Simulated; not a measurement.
# Li3BiS4: a trial structure relaxed

Aim: relax a trial structure of Li3BiS4 and see where it ends.

Method: DFT PBE, scalar-relativistic, plane waves, PAW.

## Step 1: Starting point

Symmetry: Pm-3m, No. 221, cubic system. Conventional cell: a = 5.672 Å, b = 5.672 Å, c = 5.672 Å, α = 90.00°, β = 90.00°, γ = 90.00°. Li (site symmetry 4/mmm) is surrounded by 6 S at 2.84 Å. Around Bi (site symmetry m-3m) lie 6 S at 2.84 Å. S (site symmetry 4/mmm) has 4 Li at 2.84 Å and 2 Bi at 2.84 Å as nearest neighbours. Around S (site symmetry m-3m) lie 6 Li at 2.84 Å.

Coordinates:

```cif
data_structure
_symmetry_space_group_name_H-M 'P 1'
_symmetry_Int_Tables_number 1
_cell_length_a 5.6722
_cell_length_b 5.6722
_cell_length_c 5.6722
_cell_angle_alpha 90.000
_cell_angle_beta 90.000
_cell_angle_gamma 90.000
_cell_volume 182.49
loop_
_atom_site_label
_atom_site_type_symbol
_atom_site_fract_x
_atom_site_fract_y
_atom_site_fract_z
_atom_site_occupancy
Li1 Li 0.50000 0.00000 0.00000 1
Li2 Li 0.00000 0.50000 0.00000 1
Li3 Li 0.00000 0.00000 0.50000 1
Bi1 Bi 0.50000 0.50000 0.50000 1
S1 S 0.00000 0.50000 0.50000 1
S2 S 0.50000 0.00000 0.50000 1
S3 S 0.50000 0.50000 0.00000 1
S4 S 0.00000 0.00000 0.00000 1
```

The cell is invented: random cell by space group and Wyckoff sites (Pm-3m, No. 221). Its size is a rough estimate.

## Step 2: Probe: one point on a coarse mesh

Contents of input.yaml:

```yaml
crystal:
  lattice:
    - [5.67215696, 0.0, 0.0]
    - [0.0, 5.67215696, 0.0]
    - [0.0, 0.0, 5.67215696]
  atoms:
    - { symbol: Li, position: [0.5, 0.0, 0.0] }
    - { symbol: Li, position: [0.0, 0.5, 0.0] }
    - { symbol: Li, position: [0.0, 0.0, 0.5] }
    - { symbol: Bi, position: [0.5, 0.5, 0.5] }
    - { symbol: S, position: [0.0, 0.5, 0.5] }
    - { symbol: S, position: [0.5, 0.0, 0.5] }
    - { symbol: S, position: [0.5, 0.5, 0.0] }
    - { symbol: S, position: [0.0, 0.0, 0.0] }
basis:
  ecutwfc: 420
kpoints:
  mp_grid: { grid: [4, 4, 4] }
hamiltonian:
  xc: pbe
scf:
  occupations: { method: gaussian, width: 0.1 }
  lower_state_search: "off"
output:
  forces: true
  stress: true
  eigenvalues: true
```

Command:

```console
$ dft run input.yaml --threads 1 --pin off --max-ram 2048MiB --backend cpu --events-out ev --progress --plain --runs-dir out
```

The log of the run, shortened:

```text
Warning: RAYON_NUM_THREADS=1 ignored (pool sized by the plan → 1); use --threads N
[...]
Pseudopotentials: kind: paw
Pseudopotential: Li, paw, valence charge 3, recommended cutoff 420 eV (normal), Li.paw
Pseudopotential: Bi, paw, valence charge 15, recommended cutoff 420 eV (normal), Bi.paw
Pseudopotential: S, paw, valence charge 6, recommended cutoff 420 eV (normal), S.paw
Functional definition: PBE
[...]
Crystal: 8 atoms, lattice volume = 182.492 Å³
Basis set: ecut = 420 eV, 3575 PW (Γ), exchange–correlation on 80×80×80 points (8 copies of the dense FFT grid, shifted against one another)
Bands: 32, of which v1, the nominal top of the filled ones, is band 24 counted from 1 (23 counted from 0)
Symmetry: 48 space group operations
Space group: Pm-3m (ITA 221), of the structure as read, at distance tolerance 5.7e-5 Å
k-points: 10 of 64
[...]
SCF iter   1: F=—  HF=-16623.145712 eV  |F-HF|=—  |Δ(HF+E_count)|=         —  Δρ=2.23e-3  dr2=1.55e-2  ethr=1.77e-3  ⟨swp⟩=7.2  Hψ=1536  notcnv=0  defer=5
[...]
SCF iter   7: F=-16623.140669 eV  HF=-16623.140669 eV  |F-HF|=2.89e-9  |Δ(HF+E_count)|=   5.46e-8  Δρ=2.95e-6  dr2=1.75e-8  ethr=2.08e-10  ⟨swp⟩=11.2  Hψ=1597  notcnv=0
[...]
SCF converged after 7 iterations
Free energy (F): -16623.140669 eV
[...]
E sigma→0 (E₀):  -16623.105491 eV
Entropy (-TS):   -0.070356 eV (-8.795 meV/atom)
Fermi energy:    3.149506 eV
[...]
--- Forces (eV/Å), atoms counted from 1 ---
  atom   1  Li    -0.00000000    -0.00000000    -0.00000000
  atom   2  Li     0.00000000    -0.00000000     0.00000000
  atom   3  Li     0.00000000     0.00000000     0.00000000
  atom   4  Bi     0.00000000     0.00000000    -0.00000000
  atom   5  S      0.00000000     0.00000000     0.00000000
  atom   6  S     -0.00000000    -0.00000000     0.00000000
  atom   7  S      0.00000000    -0.00000000     0.00000000
  atom   8  S     -0.00000000     0.00000000     0.00000000
[...]
--- Stress (GPa, compression-positive) ---
       -5.646281       0.000000       0.000000
        0.000000      -5.646281       0.000000
        0.000000       0.000000      -5.646281
  P = ⅓ Tr σ = -5.6463 GPa (-56.463 kbar)
--- Band table (eV; the first three rows and the last of 10) ---
[...]
```

Run time: 3 s. Hardware: 1 thread of Arm Neoverse V2, shared host; peak memory 0.39 GiB.

Read-out: pressure -5.6 GPa, largest force 0.00 eV/Å, gap on this mesh none (metal). A cheap, loose relaxation comes first.

## Step 3: A loose first relaxation

Edit input.yaml of step 2 so:

```diff
@@ -27 +27,6 @@
   eigenvalues: true
+relax:
+  adjacent_minimum: "off"
+  f_tol: 0.04
+  max_steps: 70
+  cell: { stress_tol: 0.4 }
```

Command:

```console
$ dft run input.yaml --threads 1 --pin off --max-ram 2048MiB --backend cpu --events-out ev --progress --plain --runs-dir out
```

The log of the run:

```text
Warning: RAYON_NUM_THREADS=1 ignored (pool sized by the plan → 1); use --threads N
Engine: dft, aarch64-unknown-linux-gnu
[... 5 set-up lines as earlier in the session ...]
  parameter kappa = 0.804
  parameter beta = 0.06672455060314922
  exchange = pbe_x(kappa = kappa, mu = beta*pi^2/3)
  correlation = pbe_c(beta = beta)
Crystal: 8 atoms, lattice volume = 182.492 Å³
Basis set: ecut = 420 eV, 3575 PW (Γ), exchange–correlation on 80×80×80 points (8 copies of the dense FFT grid, shifted against one another)
Bands: 32, of which v1, the nominal top of the filled ones, is band 24 counted from 1 (23 counted from 0)
[... 2 set-up lines as earlier in the session ...]
k-points: 10 of 64
Non-local potential: Li, projectors of the file, l = 0: 3, l = 1: 2, l = 2: 1
Non-local potential: Bi, projectors of the file, l = 0: 2, l = 1: 2, l = 2: 2, l = 3: 2
Non-local potential: S, projectors of the file, l = 0: 2, l = 1: 2, l = 2: 2
PAW form: soft (Blöchl's): semilocal exchange-correlation on the pseudo side does not see the compensation charge
PAW one-centre angular grid: Li, 110 points (default); XC on 64 Gauss nodes
PAW one-centre angular grid: Bi, 590 points (default); XC on 64 Gauss nodes
PAW one-centre angular grid: S, 110 points (default); XC on 64 Gauss nodes
Initial density: superposition of atomic densities (neutral atoms: chi_scale 0, normalization atom), corrected by the library's trained network
Initial wavefunctions: pseudopotential atomic-orbital guess
Functional: x = pbe(κ = 0.804, μ = 0.2195149727645171), c = pbe(β = 0.06672455060314922)
SCF iter   1: F=—  HF=-16623.145712 eV  |F-HF|=—  |Δ(HF+E_count)|=         —  Δρ=2.23e-3  dr2=1.55e-2  ethr=1.77e-3  ⟨swp⟩=7.2  Hψ=1536  notcnv=0  defer=5
preconditioner: auto → Kerker (q_TF=auto, 2.184 Å⁻¹)  [metal: Δε(μ)=0.009 eV  Ē_g=8.872 eV  σ=0.100 eV  W_gap=0.05  n_scr=26 (ndim 8)  ℏωp=15.5 eV  f_vac=0.000  D(μ)=13.81/eV (n_scr^D=170)]
SCF iter   2: F=—  HF=-16623.141968 eV  |F-HF|=—  |Δ(HF+E_count)|=   3.74e-3  Δρ=1.18e-3  dr2=6.58e-3  ethr=3.23e-5  ⟨swp⟩=1.1  Hψ=401  notcnv=0  defer=8
SCF iter   3: F=—  HF=-16623.140330 eV  |F-HF|=—  |Δ(HF+E_count)|=   1.64e-3  Δρ=3.13e-4  dr2=3.28e-4  ethr=1.37e-5  ⟨swp⟩=2.5  Hψ=458  notcnv=0  defer=8
SCF iter   4: F=—  HF=-16623.140239 eV  |F-HF|=—  |Δ(HF+E_count)|=   9.08e-5  Δρ=1.16e-4  dr2=7.48e-5  ethr=6.83e-7  ⟨swp⟩=2.1  Hψ=375  notcnv=0  defer=8
SCF iter   5: F=—  HF=-16623.140669 eV  |F-HF|=—  |Δ(HF+E_count)|=   4.29e-4  Δρ=3.84e-5  dr2=3.12e-6  ethr=1.56e-7  ⟨swp⟩=2.0  Hψ=531  notcnv=0  defer=8
SCF iter   6: F=—  HF=-16623.140669 eV  |F-HF|=—  |Δ(HF+E_count)|=   7.01e-7  Δρ=1.11e-5  dr2=3.64e-7  ethr=6.50e-9  ⟨swp⟩=2.5  Hψ=440  notcnv=0  defer=8
SCF iter   7: F=-16623.140669 eV  HF=-16623.140669 eV  |F-HF|=2.89e-9  |Δ(HF+E_count)|=   5.46e-8  Δρ=2.95e-6  dr2=1.75e-8  ethr=2.08e-10  ⟨swp⟩=11.2  Hψ=1597  notcnv=0
SCF 1 converged in 7 iterations: F = -16623.140669 eV  dr2 = 1.75e-8
relax step   1: F+E_penalty+E_count = -16623.14066937 eV  Δ(F+E_penalty+E_count) = +0.000e0 eV  max|allowed force component| = 1.438e-28 eV/Å  Δτ_max = 0.0000 Å  P = -5.646 GPa  Ω = 182.492 Å³  (7 SCF iters, dr2 threshold 1.00e-7 eV, accepted)
Crystal: 8 atoms, lattice volume = 157.083 Å³
Basis set: ecut = 420 eV, 3071 PW (Γ), exchange–correlation on 80×80×80 points (8 copies of the dense FFT grid, shifted against one another)
Initial density: handed on by an earlier stage of this run
Initial wavefunctions: those handed on with the density
iter 1 solved again at ethr=9.10e-4 eV; its pass at ethr=3.10e-3 eV (dr2=4.37e-1 eV) is discarded
SCF iter   1: F=—  HF=-16623.801294 eV  |F-HF|=—  |Δ(HF+E_count)|=         —  Δρ=8.30e-3  dr2=4.37e-1  ethr=9.10e-4  ⟨swp⟩=1.4  Hψ=1683  notcnv=0
preconditioner: auto → Kerker (q_TF=auto, 2.239 Å⁻¹)  [metal: Δε(μ)=0.021 eV  Ē_g=9.535 eV  σ=0.100 eV  W_gap=0.12  n_scr=26 (ndim 8)  ℏωp=16.8 eV  f_vac=0.000  D(μ)=6.98/eV (n_scr^D=56)]
SCF iter   2: F=—  HF=-16623.754305 eV  |F-HF|=—  |Δ(HF+E_count)|=   4.70e-2  Δρ=4.29e-3  dr2=1.42e-1  ethr=9.10e-4  ⟨swp⟩=1.0  Hψ=320  notcnv=0
SCF iter   3: F=—  HF=-16623.731973 eV  |F-HF|=—  |Δ(HF+E_count)|=   2.23e-2  Δρ=1.32e-3  dr2=4.73e-3  ethr=2.96e-4  ⟨swp⟩=1.2  Hψ=323  notcnv=0
SCF iter   4: F=—  HF=-16623.731686 eV  |F-HF|=—  |Δ(HF+E_count)|=   2.87e-4  Δρ=2.74e-4  dr2=2.28e-4  ethr=9.86e-6  ⟨swp⟩=2.1  Hψ=482  notcnv=0
SCF iter   5: F=—  HF=-16623.732068 eV  |F-HF|=—  |Δ(HF+E_count)|=   3.83e-4  Δρ=6.80e-5  dr2=2.05e-5  ethr=4.74e-7  ⟨swp⟩=2.4  Hψ=502  notcnv=0
SCF iter   6: F=-16623.732069 eV  HF=-16623.732069 eV  |F-HF|=1.36e-8  |Δ(HF+E_count)|=   5.84e-7  Δρ=1.20e-5  dr2=3.19e-7  ethr=1.67e-9  ⟨swp⟩=8.1  Hψ=1597  notcnv=0
SCF 2 converged in 6 iterations: F = -16623.732069 eV  dr2 = 3.19e-7
relax step   2: F+E_penalty+E_count = -16623.73206893 eV  Δ(F+E_penalty+E_count) = -5.914e-1 eV  max|allowed force component| = 4.470e-29 eV/Å  Δτ_max = 0.0000 Å  P = -1.172 GPa  Ω = 157.083 Å³  energy of the carried Pulay correction = +1.613e-3 eV  (6 SCF iters, dr2 threshold 8.00e-7 eV, accepted)
Crystal: 8 atoms, lattice volume = 151.563 Å³
Basis set: ecut = 420 eV, 2945 PW (Γ), exchange–correlation on 80×80×80 points (8 copies of the dense FFT grid, shifted against one another)
iter 1 solved again at ethr=7.92e-5 eV; its pass at ethr=3.10e-3 eV (dr2=3.80e-2 eV) is discarded
SCF iter   1: F=—  HF=-16623.751736 eV  |F-HF|=—  |Δ(HF+E_count)|=         —  Δρ=2.43e-3  dr2=3.82e-2  ethr=7.92e-5  ⟨swp⟩=1.5  Hψ=1586  notcnv=0
preconditioner: auto → Kerker (q_TF=auto, 2.253 Å⁻¹)  [metal: Δε(μ)=0.048 eV  Ē_g=9.688 eV  σ=0.100 eV  W_gap=0.26  n_scr=26 (ndim 8)  ℏωp=17.1 eV  f_vac=0.000  D(μ)=6.92/eV (n_scr^D=56)]
SCF iter   2: F=—  HF=-16623.747697 eV  |F-HF|=—  |Δ(HF+E_count)|=   4.04e-3  Δρ=1.24e-3  dr2=1.18e-2  ethr=7.92e-5  ⟨swp⟩=1.0  Hψ=320  notcnv=0
SCF iter   3: F=—  HF=-16623.745886 eV  |F-HF|=—  |Δ(HF+E_count)|=   1.81e-3  Δρ=3.51e-4  dr2=3.74e-4  ethr=2.47e-5  ⟨swp⟩=1.0  Hψ=320  notcnv=0
SCF iter   4: F=—  HF=-16623.746146 eV  |F-HF|=—  |Δ(HF+E_count)|=   2.61e-4  Δρ=7.40e-5  dr2=1.27e-5  ethr=7.78e-7  ⟨swp⟩=2.1  Hψ=440  notcnv=0
iter 5 did not close the SCF: its close was put off for the readings that it lacked (scf_convergence_deferred on its scf_iter line)
SCF iter   5: F=-16623.746149 eV  HF=-16623.746149 eV  |F-HF|=1.44e-7  |Δ(HF+E_count)|=   2.72e-6  Δρ=1.92e-5  dr2=7.96e-7  ethr=2.65e-8  ⟨swp⟩=2.4  Hψ=473  notcnv=0
SCF iter   6: F=-16623.746149 eV  HF=-16623.746149 eV  |F-HF|=1.90e-8  |Δ(HF+E_count)|=   6.62e-8  Δρ=4.02e-6  dr2=5.30e-8  ethr=1.66e-9  ⟨swp⟩=4.6  Hψ=1433  notcnv=0
SCF 3 converged in 6 iterations: F = -16623.746149 eV  dr2 = 5.30e-8
relax step   3: F+E_penalty+E_count = -16623.74614897 eV  Δ(F+E_penalty+E_count) = -1.408e-2 eV  max|allowed force component| = 1.583e-29 eV/Å  Δτ_max = 0.0000 Å  P = +0.431 GPa  Ω = 151.563 Å³  energy of the carried Pulay correction = +1.996e-3 eV  (6 SCF iters, dr2 threshold 8.00e-7 eV, accepted)
Crystal: 8 atoms, lattice volume = 152.961 Å³
iter 1 solved again at ethr=5.99e-6 eV; its pass at ethr=3.10e-3 eV (dr2=2.88e-3 eV) is discarded
SCF iter   1: F=—  HF=-16623.748026 eV  |F-HF|=—  |Δ(HF+E_count)|=         —  Δρ=6.68e-4  dr2=2.95e-3  ethr=5.99e-6  ⟨swp⟩=2.0  Hψ=1523  notcnv=0
preconditioner: auto → Kerker (q_TF=auto, 2.249 Å⁻¹)  [metal: Δε(μ)=0.040 eV  Ē_g=9.641 eV  σ=0.100 eV  W_gap=0.22  n_scr=26 (ndim 8)  ℏωp=17.0 eV  f_vac=0.000  D(μ)=8.50/eV (n_scr^D=80)]
SCF iter   2: F=—  HF=-16623.747734 eV  |F-HF|=—  |Δ(HF+E_count)|=   2.92e-4  Δρ=3.26e-4  dr2=8.40e-4  ethr=5.99e-6  ⟨swp⟩=1.0  Hψ=320  notcnv=0
SCF iter   3: F=—  HF=-16623.747613 eV  |F-HF|=—  |Δ(HF+E_count)|=   1.20e-4  Δρ=8.87e-5  dr2=2.96e-5  ethr=1.75e-6  ⟨swp⟩=1.0  Hψ=320  notcnv=0
SCF iter   4: F=—  HF=-16623.747886 eV  |F-HF|=—  |Δ(HF+E_count)|=   2.72e-4  Δρ=2.68e-5  dr2=2.18e-6  ethr=6.17e-8  ⟨swp⟩=2.0  Hψ=553  notcnv=0
iter 5 did not close the SCF: its close was put off for the readings that it lacked (scf_convergence_deferred on its scf_iter line)
SCF iter   5: F=-16623.747886 eV  HF=-16623.747886 eV  |F-HF|=4.69e-8  |Δ(HF+E_count)|=   2.01e-8  Δρ=7.49e-6  dr2=1.46e-7  ethr=4.54e-9  ⟨swp⟩=2.4  Hψ=487  notcnv=0
SCF iter   6: F=-16623.747886 eV  HF=-16623.747886 eV  |F-HF|=1.03e-9  |Δ(HF+E_count)|=   1.19e-8  Δρ=1.58e-6  dr2=4.38e-9  ethr=3.04e-10  ⟨swp⟩=3.5  Hψ=1183  notcnv=0
SCF 4 converged in 6 iterations: F = -16623.747886 eV  dr2 = 4.38e-9
relax step   4: F+E_penalty+E_count = -16623.74788566 eV  Δ(F+E_penalty+E_count) = -1.737e-3 eV  max|allowed force component| = 1.164e-28 eV/Å  Δτ_max = 0.0000 Å  P = -0.006 GPa  Ω = 152.961 Å³  energy of the carried Pulay correction = +1.898e-3 eV  (6 SCF iters, dr2 threshold 4.64e-7 eV, accepted)
Basis set: ecut = 420 eV, 2945 PW (Γ), exchange–correlation on 72×72×72 points (8 copies of the dense FFT grid, shifted against one another)
Initial wavefunctions: pseudopotential atomic-orbital guess (no wavefunctions were taken with the density)
iter 1 solved again at ethr=3.54e-7 eV; its pass at ethr=3.10e-3 eV (dr2=1.70e-4 eV) is discarded
SCF iter   1: F=—  HF=-16623.745075 eV  |F-HF|=—  |Δ(HF+E_count)|=         —  Δρ=1.22e-4  dr2=3.99e-6  ethr=3.54e-7  ⟨swp⟩=2.9  Hψ=2295  notcnv=0
preconditioner: auto → Kerker (q_TF=auto, 2.249 Å⁻¹)  [metal: Δε(μ)=0.042 eV  Ē_g=9.642 eV  σ=0.100 eV  W_gap=0.23  n_scr=26 (ndim 8)  ℏωp=17.0 eV  f_vac=0.000  D(μ)=8.17/eV (n_scr^D=80)]
SCF iter   2: F=—  HF=-16623.745846 eV  |F-HF|=—  |Δ(HF+E_count)|=   7.71e-4  Δρ=6.35e-5  dr2=9.96e-7  ethr=8.32e-9  ⟨swp⟩=2.0  Hψ=567  notcnv=0
SCF iter   3: F=—  HF=-16623.745848 eV  |F-HF|=—  |Δ(HF+E_count)|=   1.65e-6  Δρ=8.40e-6  dr2=2.44e-8  ethr=2.08e-9  ⟨swp⟩=2.0  Hψ=452  notcnv=0
iter 4 did not close the SCF: its close was put off for the readings that it lacked (scf_convergence_deferred on its scf_iter line)
SCF iter   4: F=-16623.745848 eV  HF=-16623.745848 eV  |F-HF|=1.15e-9  |Δ(HF+E_count)|=   3.39e-8  Δρ=2.09e-6  dr2=3.01e-9  ethr=5.08e-11  ⟨swp⟩=2.0  Hψ=546  notcnv=0
iter 5 did not close the SCF: its close was put off for the readings that it lacked (scf_convergence_deferred on its scf_iter line)
SCF iter   5: F=-16623.745848 eV  HF=-16623.745848 eV  |F-HF|=3.27e-11  |Δ(HF+E_count)|=   2.35e-9  Δρ=2.62e-7  dr2=9.00e-11  ethr=6.27e-12  ⟨swp⟩=3.0  Hψ=606  notcnv=0
SCF iter   6: F=-16623.745848 eV  HF=-16623.745848 eV  |F-HF|=3.64e-12  |Δ(HF+E_count)|=  1.02e-10  Δρ=6.53e-8  dr2=9.30e-12  ethr=1.00e-12  ⟨swp⟩=3.9  Hψ=1058  notcnv=0
SCF 5 converged in 6 iterations: F = -16623.745848 eV  dr2 = 9.30e-12
relax step   5: F+E_penalty+E_count = -16623.74584772 eV  Δ(F+E_penalty+E_count) = +2.038e-3 eV  max|allowed force component| = 1.763e-28 eV/Å  Δτ_max = 0.0000 Å  P = -0.006 GPa  Ω = 152.961 Å³  stress off target by 6.09e-3 GPa  SCF on the basis re-selected at this cell (its energy is not comparable with the rows above)  (6 SCF iters)
basis re-selected at this cell: Δ(F+E_penalty+E_count) = +2.038e-3 eV, ΔP = +0.000 GPa vs the last step (what re-selecting the basis moved, of the pressure what is left beyond the Pulay correction that the steps carried, after the strain that the cell walked since its last selection, with what the two solves' SCF thresholds leave and, on support functions, any second-order correction that the steps lacked; it is no measure of the basis error at this ecutwfc). The dense FFT grid was sized anew with the basis: this SCF ran on 36×36×36 points, the steps before it on 40×40×40, so part of this shift can come from that change (see relax.cell in the input reference). This SCF's stress stands 6.09e-3 GPa from its target on what of the cell is left free (relax.cell.stress_tol is 4.00e-1 GPa) and its largest allowed force component is 1.76e-28 eV/Å (relax.f_tol is 4.00e-2 eV/Å): within both
SCF converged after 6 iterations
Free energy (F): -16623.745848 eV
Harris-Foulkes:  -16623.745848 eV  (|F-HF|=3.64e-12)
Internal energy: -16623.705012 eV  (E = F + TS)
E sigma→0 (E₀):  -16623.725430 eV
Entropy (-TS):   -0.040836 eV (-5.104 meV/atom)
Fermi energy:    4.921385 eV
--- Per-component energies (eV) ---
  E_band       = -412.680981
  E_kinetic    = 791.560572
  E_local      = -2629.353471  (includes V_loc(G=0)·N_el)
  E_nonlocal   = 578.181092
  E_hartree    = 863.760304
  E_xc         = -570.944824
  E_vxc        = -534.113669  (∫ρ·V_xc dr)
  E_paw        = -13128.906284  (= ΣΔE_a)
  E_vpaw       = -346.475677  (= ΣTr[D̂ρ^β])
  E_aug_tail   = -0.000365  (compensation charges beyond the density's cutoff)
  E_ewald      = -2528.002036
  E_smearing   = -0.040836  (= −TS)
  E_closure    = 0.000000  (closes the sum)
  Σ components = -16623.745848   (vs F -16623.745848, Δ=0.00e0)
--- Forces (eV/Å), atoms counted from 1 ---
  atom   1  Li     0.00000000     0.00000000     0.00000000
  atom   2  Li     0.00000000    -0.00000000     0.00000000
  atom   3  Li     0.00000000    -0.00000000    -0.00000000
  atom   4  Bi     0.00000000     0.00000000    -0.00000000
  atom   5  S      0.00000000    -0.00000000    -0.00000000
  atom   6  S     -0.00000000     0.00000000    -0.00000000
  atom   7  S     -0.00000000     0.00000000    -0.00000000
  atom   8  S     -0.00000000    -0.00000000     0.00000000
  max |Σ_I F_I| component: 2.05e-28 eV/Å
--- Stress (GPa, compression-positive) ---
       -0.006095       0.000000       0.000000
        0.000000      -0.006095       0.000000
        0.000000       0.000000      -0.006095
  P = ⅓ Tr σ = -0.0061 GPa (-0.061 kbar)
--- Band table (eV; the first three rows and the last of 10) ---
  k-point 0: bands = ["-39.6200", "-39.6185", "-39.6185", "-18.1079", "-18.1079", "-18.0295", "-18.0295", "-18.0295", "-8.8549", "-6.1247", "-6.1247", "-5.5804", "-2.5183", "-0.0838", "-0.0838", "-0.0838", "3.0165", "3.0165", "3.0165", "3.5760", "3.5760", "3.5760", "5.0080", "5.0080", "5.0080", "10.2818", "10.3625", "10.3625", "10.3625", "10.7735", "10.7735", "12.3395"]
  k-point 1: bands = ["-39.6198", "-39.6186", "-39.6184", "-18.1079", "-18.1029", "-18.0298", "-18.0298", "-18.0295", "-8.6807", "-6.4588", "-6.1285", "-5.5842", "-3.1616", "0.0312", "0.0312", "1.3459", "2.8811", "2.8811", "3.5390", "3.5390", "3.5521", "3.5721", "4.5676", "4.8069", "4.8069", "9.9725", "10.6034", "10.9405", "10.9405", "10.9855", "11.1739", "11.3030"]
  k-point 2: bands = ["-39.6194", "-39.6189", "-39.6184", "-18.1079", "-18.0978", "-18.0301", "-18.0301", "-18.0295", "-8.4375", "-6.8839", "-6.1323", "-5.5592", "-3.5345", "0.1649", "0.1649", "2.6444", "2.6444", "2.8111", "3.5682", "3.6479", "3.6479", "3.8346", "4.5643", "4.5643", "4.7565", "7.5154", "11.0114", "11.3732", "11.3732", "12.1556", "12.1764", "12.2282"]
  k-point 9: bands = ["-39.6189", "-39.6189", "-39.6189", "-18.0927", "-18.0927", "-18.0306", "-18.0306", "-18.0306", "-6.8256", "-6.8256", "-6.8256", "-6.6458", "-5.6458", "1.7615", "1.7615", "1.7615", "3.7160", "3.7160", "4.6768", "4.6768", "4.6768", "5.0634", "5.0634", "5.0634", "6.2027", "6.2027", "6.2027", "6.4260", "10.1546", "10.6840", "10.6840", "10.6840"]
--- Relaxed structure (4 steps of the walk, 4 accepted, 1 SCFs on fresh bases) ---
  F+E_penalty+E_count = -16623.74584772 eV   max|allowed force component| = 1.763e-28 eV/Å   (the final SCF, on the basis selected at the relaxed cell)
  cell:  # Å, volume = 152.9609 Å³
    - [5.348026160547723, 1.893831111980782e-33, 0.0]
    - [1.893831111980782e-33, 5.348026160547723, 0.0]
    - [0.0, 0.0, 5.348026160547723]
  atoms:
    - { symbol: Li, position: [0.49999999999999994, 1.761672675715968e-46, -1.9622350136939664e-47] }
    - { symbol: Li, position: [-6.733228857664259e-47, 0.49999999999999994, -1.9622350136939664e-47] }
    - { symbol: Li, position: [-8.790853071082855e-47, 8.916508489480262e-48, 0.49999999999999994] }
    - { symbol: Bi, position: [0.49999999999999994, 0.49999999999999994, 0.49999999999999994] }
    - { symbol: S, position: [-7.737119282774888e-46, 0.49999999999999994, 0.49999999999999994] }
    - { symbol: S, position: [0.49999999999999994, 1.0199270133711819e-47, 0.49999999999999994] }
    - { symbol: S, position: [0.49999999999999994, 0.49999999999999994, 9.650336132921122e-49] }
    - { symbol: S, position: [-1.586776623522503e-46, 1.5053519124009805e-46, -1.9622350136939664e-47] }
```

Wall time 16 s (1 thread of Arm Neoverse V2, shared host); peak memory 0.41 GiB.

The steps of the relaxation:

```csv
step,energy from step 1 (eV/cell),largest force component (eV/Å),pressure (GPa),volume (Å³)
1,0.0000,0.0000,-5.65,182.49
2,-0.5914,0.0000,-1.17,157.08
3,-0.6055,0.0000,0.43,151.56
4,-0.6072,0.0000,-0.01,152.96
5,-0.6052,0.0000,-0.01,152.96
```

Step 1 is the start. Step 5 repeats the geometry before it on a plane-wave basis chosen anew for that cell, so its energy need not be comparable with the rows above.

|  | before | after | change |
| --- | --- | --- | --- |
| a (Å) | 5.672 | 5.348 | -5.7 % |
| b (Å) | 5.672 | 5.348 | -5.7 % |
| c (Å) | 5.672 | 5.348 | -5.7 % |
| volume (Å³/atom) | 22.81 | 19.12 | -16.2 % |
| shortest distance (Å) | 2.836 | 2.674 | -5.7 % |
| space group (0.01 Å) | Pm-3m | Pm-3m | same |

The run keeps the 48 symmetry operations of the start, so it could not have lowered the symmetry.

(Part 1 of 2 ends here.)
